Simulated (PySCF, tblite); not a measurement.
# C₈H₁₁+: Lewis adducts

Wanted: Lewis adducts for C₈H₁₁+ (`CCC1=CC=CC[CH+]1`).

Programs: tblite 0.8.0 and PySCF 2.14.0, with routines of our own; each step states its level. All values are computed. Atoms count from 0.

## 1. The starting structure

19 atoms, charge 1, multiplicity 1; geometry from: start built from the parent or by distance geometry.

## 2. Relaxing the molecule with GFN2-xTB

Job settings and geometry (Å):

```
{"job": {"kind": "relax", "xc": "GFN2-xTB", "basis": "xTB"}, "charge": 1, "multiplicity": 1}
C      2.655200    -0.303500    -0.313100
C      1.676000     0.377700     0.653800
C      0.264300     0.271100     0.241700
C     -0.430300     1.351700    -0.267000
C     -1.815300     1.245400    -0.640800
C     -2.497500     0.092700    -0.559500
C     -1.860600    -1.158700    -0.028500
C     -0.413300    -0.990300     0.391000
H      3.682000    -0.189700     0.032100
H      2.425100    -1.371500    -0.396900
H      2.552400     0.150800    -1.309000
H      1.794300    -0.092600     1.668300
H      1.971700     1.421900     0.806700
H      0.060500     2.303300    -0.363400
H     -2.295400     2.160900    -1.040200
H     -3.532100     0.047400    -0.839400
H     -1.924800    -1.939900    -0.779700
H     -2.438900    -1.517600     0.847400
H      0.107200    -1.840600     0.808200
```

The run is started by

```sh
$ OMP_NUM_THREADS=1 python redox_run.py task.json out
```

This one command runs all jobs of the session in turn.

Output:

```text
step      E/eV     max force
  0    -605.45328    2.628
  1    -605.66694    0.870
  2    -605.69808    0.496
  3    -605.72366    0.423
  4    -605.73323    0.224
  5    -605.73644    0.099
  6    -605.73777    0.095
  7    -605.73935    0.098
  8    -605.74019    0.081
  9    -605.74066    0.037
 10    -605.74095    0.040
 11    -605.74121    0.043
 12    -605.74143    0.039
 13    -605.74161    0.027
 14    -605.74179    0.032
 15    -605.74203    0.036
 16    -605.74235    0.049
 17    -605.74267    0.052
 18    -605.74295    0.045
 19    -605.74319    0.045
 20    -605.74344    0.037
 21    -605.74370    0.036
 22    -605.74393    0.037
 23    -605.74411    0.045
 24    -605.74426    0.041
 25    -605.74438    0.029
 26    -605.74447    0.022
 27    -605.74456    0.028
 28    -605.74467    0.036
 29    -605.74483    0.038
 30    -605.74504    0.039
 31    -605.74527    0.040
 32    -605.74550    0.037
 33    -605.74573    0.036
 34    -605.74598    0.038
 35    -605.74623    0.036
 36    -605.74643    0.036
 37    -605.74658    0.027
 38    -605.74673    0.027
 39    -605.74690    0.030
 40    -605.74709    0.034
 41    -605.74725    0.036
 42    -605.74737    0.025
 43    -605.74745    0.019
 44    -605.74751    0.018
 45    -605.74759    0.021
 46    -605.74769    0.027
 47    -605.74783    0.029
 48    -605.74798    0.031
 49    -605.74812    0.029
 50    -605.74824    0.025
 51    -605.74835    0.025
 52    -605.74845    0.018
 53    -605.74852    0.019
 54    -605.74858    0.019
 55    -605.74864    0.023
 56    -605.74873    0.026
 57    -605.74887    0.036
 58    -605.74903    0.042
 59    -605.74921    0.038
 60    -605.74939    0.032
 61    -605.74955    0.033
 62    -605.74975    0.032
 63    -605.75003    0.042
 64    -605.75042    0.048
 65    -605.75095    0.053
 66    -605.75156    0.057
 67    -605.75214    0.066
 68    -605.75260    0.052
 69    -605.75291    0.078
 70    -605.75335    0.049
 71    -605.75377    0.041
 72    -605.75436    0.048
 73    -605.75458    0.030
 74    -605.75483    0.028
 75    -605.75499    0.020
 76    -605.75506    0.016
 77    -605.75512    0.013
 78    -605.75515    0.015
 79    -605.75518    0.011
 80    -605.75521    0.012
 81    -605.75524    0.012
 82    -605.75527    0.011
 83    -605.75530    0.013
 84    -605.75532    0.012
 85    -605.75535    0.013
 86    -605.75539    0.015
 87    -605.75543    0.015
 88    -605.75547    0.014
 89    -605.75550    0.013
 90    -605.75553    0.012
 91    -605.75556    0.013
 92    -605.75559    0.014
 93    -605.75562    0.012
 94    -605.75564    0.009
```

Relaxation path: (not every step is listed)

| step | energy from step 0 (eV) | largest force (eV/Å) |
| --- | --- | --- |
| 0 | 0.0000 | 2.6282 |
| 1 | -0.2137 | 0.8699 |
| 2 | -0.2448 | 0.4965 |
| 3 | -0.2704 | 0.4231 |
| 4 | -0.2800 | 0.2237 |
| 5 | -0.2832 | 0.0992 |
| 6 | -0.2845 | 0.0947 |
| 7 | -0.2861 | 0.0976 |
| 8 | -0.2869 | 0.0812 |
| 16 | -0.2891 | 0.0491 |
| 24 | -0.2910 | 0.0411 |
| 32 | -0.2922 | 0.0367 |
| 40 | -0.2938 | 0.0342 |
| 48 | -0.2947 | 0.0310 |
| 56 | -0.2955 | 0.0256 |
| 64 | -0.2971 | 0.0478 |
| 72 | -0.3011 | 0.0481 |
| 80 | -0.3019 | 0.0117 |
| 88 | -0.3022 | 0.0145 |
| 89 | -0.3022 | 0.0132 |
| 90 | -0.3023 | 0.0124 |
| 91 | -0.3023 | 0.0127 |
| 92 | -0.3023 | 0.0137 |
| 93 | -0.3023 | 0.0122 |
| 94 | -0.3024 | 0.0091 |

Close pairs (by a distance rule), those that changed most:

| bond | before (Å) | after (Å) | change (Å) |
| --- | --- | --- | --- |
| C2–C7 | 1.440 | 1.376 | -0.064 |
| C6–C7 | 1.516 | 1.458 | -0.059 |
| C5–C6 | 1.501 | 1.457 | -0.044 |
| C3–C4 | 1.438 | 1.397 | -0.041 |
| C1–H11 | 1.124 | 1.090 | -0.035 |
| C4–H14 | 1.108 | 1.080 | -0.029 |
| C4–C5 | 1.342 | 1.368 | +0.026 |
| C2–C3 | 1.382 | 1.406 | +0.025 |

The next job starts from the end point, and lists it.

## 3. Vibrational analysis with GFN2-xTB

Job settings and geometry (Å):

```
{"job": {"kind": "ir", "xc": "GFN2-xTB", "basis": "xTB"}, "charge": 1, "multiplicity": 1}
C      2.590647    -0.094372    -0.415309
C      1.676759     0.242604     0.768419
C      0.246545     0.155448     0.342607
C     -0.356819     1.235579    -0.325710
C     -1.676201     1.195626    -0.784098
C     -2.434596     0.072785    -0.595050
C     -1.881366    -1.091365     0.084672
C     -0.500028    -0.984008     0.537241
H      3.628950    -0.009433    -0.110643
H      2.415558    -1.110190    -0.760769
H      2.418588     0.587723    -1.244226
H      1.869320    -0.455529     1.582838
H      1.899330     1.251495     1.116943
H      0.225197     2.133399    -0.485459
H     -2.088757     2.057408    -1.286737
H     -3.455814     0.026852    -0.944246
H     -2.000040    -1.988907    -0.546622
H     -2.530572    -1.372116     0.932271
H     -0.066308    -1.834499     1.045556
```

Output:

```text
mode    cm-1     km/mol
  1      46.2      0.80
  2     117.6      0.56
  3     201.8      0.82
  4     222.0     38.00
  5     257.1      2.09
  6     347.8      0.78
  7     374.1     18.19
  8     474.1      0.90
  9     548.0      0.57
 10     568.2      0.45
 11     680.5     60.05
 12     775.2      1.14
 13     776.3      4.93
 14     821.5      2.41
 15     828.1      4.12
 16     932.0      1.70
 17     948.8      0.53
 18     956.7      4.31
 19     978.5      0.09
 20     983.9     49.44
 21    1015.1      1.29
 22    1040.6      8.85
 23    1068.8     14.38
 24    1086.1     19.15
 25    1134.8      1.21
 26    1176.2      7.81
 27    1194.0     56.94
 28    1212.9      9.92
 29    1224.9    196.44
 30    1256.2      6.94
 31    1294.3      9.37
 32    1329.6      7.42
 33    1378.8      7.66
 34    1411.3      4.42
 35    1447.1    118.86
 36    1473.0      4.25
 37    1485.9     13.01
 38    1489.6      5.52
 39    1517.4     42.34
 40    1564.9     43.52
 41    2817.3     39.35
 42    2881.3     54.51
 43    3004.9      3.47
 44    3013.2      4.51
 45    3047.4     20.81
 46    3049.6     16.50
 47    3070.7      4.95
 48    3076.9      2.09
 49    3079.1      2.15
 50    3089.6      5.74
 51    3104.5      3.06
ZPE 423.923  H(298)-E 447.908  G(298)-E 339.424 kJ/mol  S 363.86 J/(mol K)
```

Which atoms move in the most intense modes:

| cm⁻¹ | km/mol | atoms |
| --- | --- | --- |
| 680 | 60.0 | C6 25 %, H15 24 %, H18 12 % |
| 984 | 49.4 | C6 25 %, C5 13 % |
| 1194 | 56.9 | C2 27 %, H18 22 % |
| 1225 | 196.4 | H16 41 %, H17 41 % |
| 1447 | 118.9 | C4 32 %, C2 25 %, C3 17 %, C7 12 % |
| 1517 | 42.3 | C3 29 %, C2 20 %, C5 16 % |
| 1565 | 43.5 | C2 25 %, C4 23 %, C7 22 %, C5 19 % |
| 2881 | 54.5 | H16 49 %, H17 45 % |

## 4. Relaxing the molecule at PBE0-D3(BJ)/def2-SVP

Settings changed since step 3:

```diff
@@ -1,2 +1,2 @@
-{"job": {"kind": "ir", "xc": "GFN2-xTB", "basis": "xTB"}, "charge": 1, "multiplicity": 1}
+{"job": {"xc": "PBE0", "basis": "def2-SVP", "d3": "d3bj", "grid": 1, "kind": "geom"}, "charge": 1, "multiplicity": 1}
 C      2.590647    -0.094372    -0.415309
```

Output:

```text
step   0  E = -310.59838347  max force = 0.013342
step   1  E = -310.60042084  max force = 0.002862
step   2  E = -310.60047081  max force = 0.000219
step   3  E = -310.60048018  max force = 0.000363
optimisation converged
```

Wall time 40 s (1 thread of Arm Neoverse V2, shared host); peak memory 0.7 GiB.

Relaxation path:

| step | energy from step 0 (eV) | largest force component (eV/Å) |
| --- | --- | --- |
| 0 | 0.0000 | 0.6861 |
| 1 | -0.0554 | 0.1472 |
| 2 | -0.0568 | 0.0113 |
| 3 | -0.0571 | 0.0187 |

Distances of close pairs at the start and the end, largest changes first:

| bond | before (Å) | after (Å) | change (Å) |
| --- | --- | --- | --- |
| C0–H10 | 1.087 | 1.101 | +0.014 |
| C3–H13 | 1.082 | 1.096 | +0.014 |
| C5–H15 | 1.080 | 1.094 | +0.014 |
| C0–H8 | 1.085 | 1.099 | +0.013 |
| C7–H18 | 1.082 | 1.095 | +0.013 |
| C0–H9 | 1.087 | 1.100 | +0.013 |
| C4–H14 | 1.080 | 1.092 | +0.012 |
| C6–H16 | 1.104 | 1.115 | +0.012 |

Final coordinates:

```xyz
19

C     2.64353   -0.06004   -0.43090
C     1.69735    0.21960    0.73570
C     0.25447    0.12669    0.33016
C    -0.36390    1.19259   -0.36914
C    -1.70012    1.17965   -0.81480
C    -2.47314    0.07411   -0.57329
C    -1.91263   -1.07171    0.13605
C    -0.52082   -0.98639    0.57259
H     3.68851    0.03393   -0.10463
H     2.50224   -1.07723   -0.82558
H     2.48887    0.64744   -1.26053
H     1.88674   -0.48781    1.55678
H     1.88707    1.22579    1.14256
H     0.23539    2.08799   -0.56881
H    -2.10402    2.04638   -1.34146
H    -3.51512    0.02970   -0.90320
H    -2.05175   -1.99122   -0.47962
H    -2.56632   -1.33691    0.99877
H    -0.09961   -1.84274    1.10898
```

| at the end point | value |
| --- | --- |
| point group (found at 0.08 Å tolerance) | C1 |
| rotational constants (GHz, main isotopes) | 4.361, 1.421, 1.176 |

## 5. Optimising the geometry at PBE0-D3(BJ)/def2-SVP

This step treats CH3−, `[CH3-]`.

Job settings and geometry (Å):

```
{"job": {"xc": "PBE0", "basis": "def2-SVP", "d3": "d3bj", "grid": 1, "kind": "geom"}, "charge": -1, "multiplicity": 1}
C      0.011892     0.008874     0.369951
H      1.020904    -0.134785    -0.154118
H     -0.622212    -0.813711    -0.114189
H     -0.390116     0.949167    -0.147352
```

Output:

```text
step   0  E = -39.71917429  max force = 0.007721
step   1  E = -39.71963117  max force = 0.003865
step   2  E = -39.71968609  max force = 0.002030
step   3  E = -39.71969900  max force = 0.000015
optimisation converged
```

Wall time 0.51 s (1 thread of Arm Neoverse V2, shared host).

Along the way:

| step | energy from step 0 (eV) | largest force component (eV/Å) |
| --- | --- | --- |
| 0 | 0.0000 | 0.3970 |
| 1 | -0.0124 | 0.1987 |
| 2 | -0.0139 | 0.1044 |
| 3 | -0.0143 | 0.0008 |

Distances of close pairs at the start and the end, largest changes first:

| bond | before (Å) | after (Å) | change (Å) |
| --- | --- | --- | --- |
| C0–H1 | 1.146 | 1.135 | -0.011 |
| C0–H3 | 1.146 | 1.135 | -0.011 |
| C0–H2 | 1.146 | 1.135 | -0.010 |

The end geometry:

```
C     0.0124    0.0091    0.3896
H     0.9836    0.2016   -0.1663
H    -0.3131   -0.9501   -0.1234
H    -0.6625    0.7490   -0.1455
```

| at the end point | value |
| --- | --- |
| point group (found at 0.08 Å tolerance) | C3v |
| rotational constants (GHz, main isotopes) | 228.9, 228.9, 166.6 |

## 6. Geometry optimisation with GFN2-xTB

This step treats C2H3N, `CC#N`.

Job settings and geometry (Å):

```
{"job": {"kind": "relax", "xc": "GFN2-xTB", "basis": "xTB"}, "charge": 0, "multiplicity": 1}
N      2.143300    -0.017800     0.006200
C      0.961000     0.005700    -0.014400
C     -0.478100     0.002300    -0.016900
H     -0.858100    -0.735900    -0.741200
H     -0.878800    -0.253200     0.998800
H     -0.883000     1.002900    -0.275600
```

Output:

```text
step      E/eV     max force
  0    -236.29789    4.599
  1    -235.77639   16.599
  2    -236.40230    1.553
  3    -236.41569    0.648
  4    -236.42269    0.376
  5    -236.42394    0.228
  6    -236.42536    0.085
  7    -236.42575    0.106
  8    -236.42593    0.044
  9    -236.42596    0.020
 10    -236.42600    0.035
 11    -236.42605    0.061
 12    -236.42611    0.055
 13    -236.42614    0.024
 14    -236.42615    0.012
 15    -236.42615    0.015
 16    -236.42615    0.010
 17    -236.42616    0.003
```

The steps of the relaxation: (the energy doesn't fall at every step)

| step | energy from step 0 (eV) | largest force (eV/Å) |
| --- | --- | --- |
| 0 | 0.0000 | 4.5991 |
| 1 | 0.5215 | 16.5991 |
| 2 | -0.1044 | 1.5533 |
| 3 | -0.1178 | 0.6485 |
| 4 | -0.1248 | 0.3758 |
| 5 | -0.1260 | 0.2281 |
| 6 | -0.1275 | 0.0850 |
| 7 | -0.1279 | 0.1063 |
| 8 | -0.1280 | 0.0443 |
| 9 | -0.1281 | 0.0198 |
| 10 | -0.1281 | 0.0347 |
| 11 | -0.1282 | 0.0610 |
| 12 | -0.1282 | 0.0555 |
| 13 | -0.1283 | 0.0244 |
| 14 | -0.1283 | 0.0119 |
| 15 | -0.1283 | 0.0149 |
| 16 | -0.1283 | 0.0100 |
| 17 | -0.1283 | 0.0032 |

Close pairs (by a distance rule), those that changed most:

| bond | before (Å) | after (Å) | change (Å) |
| --- | --- | --- | --- |
| N0–C1 | 1.183 | 1.143 | -0.040 |
| C2–H4 | 1.121 | 1.089 | -0.032 |
| C2–H5 | 1.110 | 1.089 | -0.021 |
| C2–H3 | 1.102 | 1.089 | -0.012 |
| C1–C2 | 1.439 | 1.437 | -0.002 |

The end geometry stands in the next job.

## 7. Harmonic vibrations with GFN2-xTB

Job settings and geometry (Å):

```
{"job": {"kind": "ir", "xc": "GFN2-xTB", "basis": "xTB"}, "charge": 0, "multiplicity": 1}
N      2.092995    -0.004935     0.000799
C      0.950381    -0.001821    -0.003510
C     -0.486302     0.001998    -0.009053
H     -0.849452    -0.726965    -0.732517
H     -0.854722    -0.257537     0.982701
H     -0.846654     0.993241    -0.281570
```

Output:

```text
mode    cm-1     km/mol
  1     387.7      3.72
  2     387.8      3.72
  3     993.6     10.00
  4     998.6     17.82
  5     998.6     17.82
  6    1367.8     23.34
  7    1426.9     10.42
  8    1427.0     10.40
  9    2422.7    197.15
 10    3018.8      6.56
 11    3018.9      6.57
 12    3020.6      3.52
ZPE 116.450  H(298)-E 128.405  G(298)-E 56.156 kJ/mol  S 242.32 J/(mol K)
```

Which atoms move in the most intense modes:

| cm⁻¹ | km/mol | atoms |
| --- | --- | --- |
| 994 | 10.0 | C2 44 %, N0 27 %, C1 10 % |
| 999 | 17.8 | H3 39 %, C2 19 %, H4 18 %, C1 13 % |
| 999 | 17.8 | H5 35 %, H4 26 %, C2 19 %, C1 13 % |
| 1368 | 23.3 | H4 25 %, H3 25 %, H5 25 %, C2 24 % |
| 1427 | 10.4 | H5 48 %, H4 33 %, H3 14 % |
| 1427 | 10.4 | H3 50 %, H4 31 %, H5 15 % |
| 2423 | 197.2 | C1 60 %, N0 39 % |
| 3019 | 6.6 | H4 53 %, H5 36 % |

## 8. Geometry optimisation at PBE0-D3(BJ)/def2-SVP

This step treats C2H3N, `CC#N`.

Settings changed since step 7:

```diff
@@ -1,2 +1,2 @@
-{"job": {"kind": "ir", "xc": "GFN2-xTB", "basis": "xTB"}, "charge": 0, "multiplicity": 1}
+{"job": {"xc": "PBE0", "basis": "def2-SVP", "d3": "d3bj", "grid": 1, "kind": "geom"}, "charge": 0, "multiplicity": 1}
 N      2.092995    -0.004935     0.000799
```

Output:

```text
step   0  E = -132.49339824  max force = 0.036961
step   1  E = -132.49436409  max force = 0.001518
step   2  E = -132.49436695  max force = 0.000079
optimisation converged
```

It took 1.6 s on 1 thread of Arm Neoverse V2, shared host.

Along the way:

| step | energy from step 0 (eV) | largest force component (eV/Å) |
| --- | --- | --- |
| 0 | 0.0000 | 1.9006 |
| 1 | -0.0263 | 0.0781 |
| 2 | -0.0264 | 0.0041 |

Close pairs (by a distance rule), those that changed most:

| bond | before (Å) | after (Å) | change (Å) |
| --- | --- | --- | --- |
| C1–C2 | 1.437 | 1.453 | +0.016 |
| N0–C1 | 1.143 | 1.157 | +0.014 |
| C2–H3 | 1.089 | 1.099 | +0.010 |
| C2–H4 | 1.089 | 1.099 | +0.010 |
| C2–H5 | 1.089 | 1.099 | +0.010 |

Final coordinates:

```
N     2.12342   -0.00678    0.00046
C     0.96663   -0.00320   -0.00379
C    -0.48619    0.00142   -0.00900
H    -0.86633   -0.73076   -0.73566
H    -0.87100   -0.25882    0.98739
H    -0.86245    0.99743   -0.28288
```

| at the end point | value |
| --- | --- |
| point group (found at 0.08 Å tolerance) | C3v |
| rotational constants (GHz, main isotopes) | 157.1, 9.236, 9.236 |
| dipole moment (D) | 3.83 |

## 9. Single point (C₈H₁₁+): wB97X-D3(BJ)/ma-def2-SVP

Geometry: PBE0-D3(BJ)/def2-SVP.

Job settings and geometry (Å):

```
{"job": {"kind": "sp", "xc": "wB97X", "basis": "ma-def2-SVP", "d3": "d3bj", "grid": 2}, "charge": 1, "multiplicity": 1}
C      2.643534    -0.060036    -0.430904
C      1.697345     0.219605     0.735703
C      0.254467     0.126694     0.330165
C     -0.363895     1.192586    -0.369138
C     -1.700123     1.179650    -0.814797
C     -2.473140     0.074109    -0.573293
C     -1.912633    -1.071711     0.136053
C     -0.520822    -0.986389     0.572594
H      3.688512     0.033928    -0.104633
H      2.502238    -1.077234    -0.825576
H      2.488869     0.647436    -1.260532
H      1.886740    -0.487812     1.556776
H      1.887071     1.225789     1.142560
H      0.235392     2.087995    -0.568805
H     -2.104017     2.046378    -1.341458
H     -3.515115     0.029704    -0.903199
H     -2.051746    -1.991222    -0.479619
H     -2.566320    -1.336912     0.998768
H     -0.099610    -1.842740     1.108981
```

Output:

```text
coarse grid: 15512 points
cycle   1  E = -311.0529467022  dE =  1.755e+00  |g| = 3.301e-01  |ddm| = 1.564e+01
cycle   2  E = -311.0884809435  dE = -3.553e-02  |g| = 1.666e-01  |ddm| = 4.308e+00
cycle   3  E = -311.0954836967  dE = -7.003e-03  |g| = 4.943e-02  |ddm| = 9.023e-01
cycle   4  E = -311.0961660802  dE = -6.824e-04  |g| = 1.211e-02  |ddm| = 5.579e-01
cycle   5  E = -311.0962071905  dE = -4.111e-05  |g| = 4.777e-03  |ddm| = 6.100e-02
cycle   6  E = -311.0962153679  dE = -8.177e-06  |g| = 1.633e-03  |ddm| = 2.574e-02
final grid: 148760 points
cycle   7  E = -311.1320142947  dE = -2.063e-05  |g| = 2.506e-03  |ddm| = 2.047e-01
cycle   8  E = -311.1320153627  dE = -1.068e-06  |g| = 1.881e-03  |ddm| = 1.531e-02
cycle   9  E = -311.1320162476  dE = -8.849e-07  |g| = 3.122e-04  |ddm| = 3.906e-03
cycle  10  E = -311.1320162914  dE = -4.381e-08  |g| = 2.000e-04  |ddm| = 1.861e-03
cycle  11  E = -311.1320163091  dE = -1.767e-08  |g| = 4.705e-05  |ddm| = 1.026e-03
cycle  12  E = -311.1320163122  dE = -3.132e-09  |g| = 1.735e-05  |ddm| = 7.606e-04
converged SCF energy = -311.1320163122
```

Wall time 11 s (1 thread of Arm Neoverse V2, shared host); peak memory 0.96 GiB.

[end of part 1 of 4]
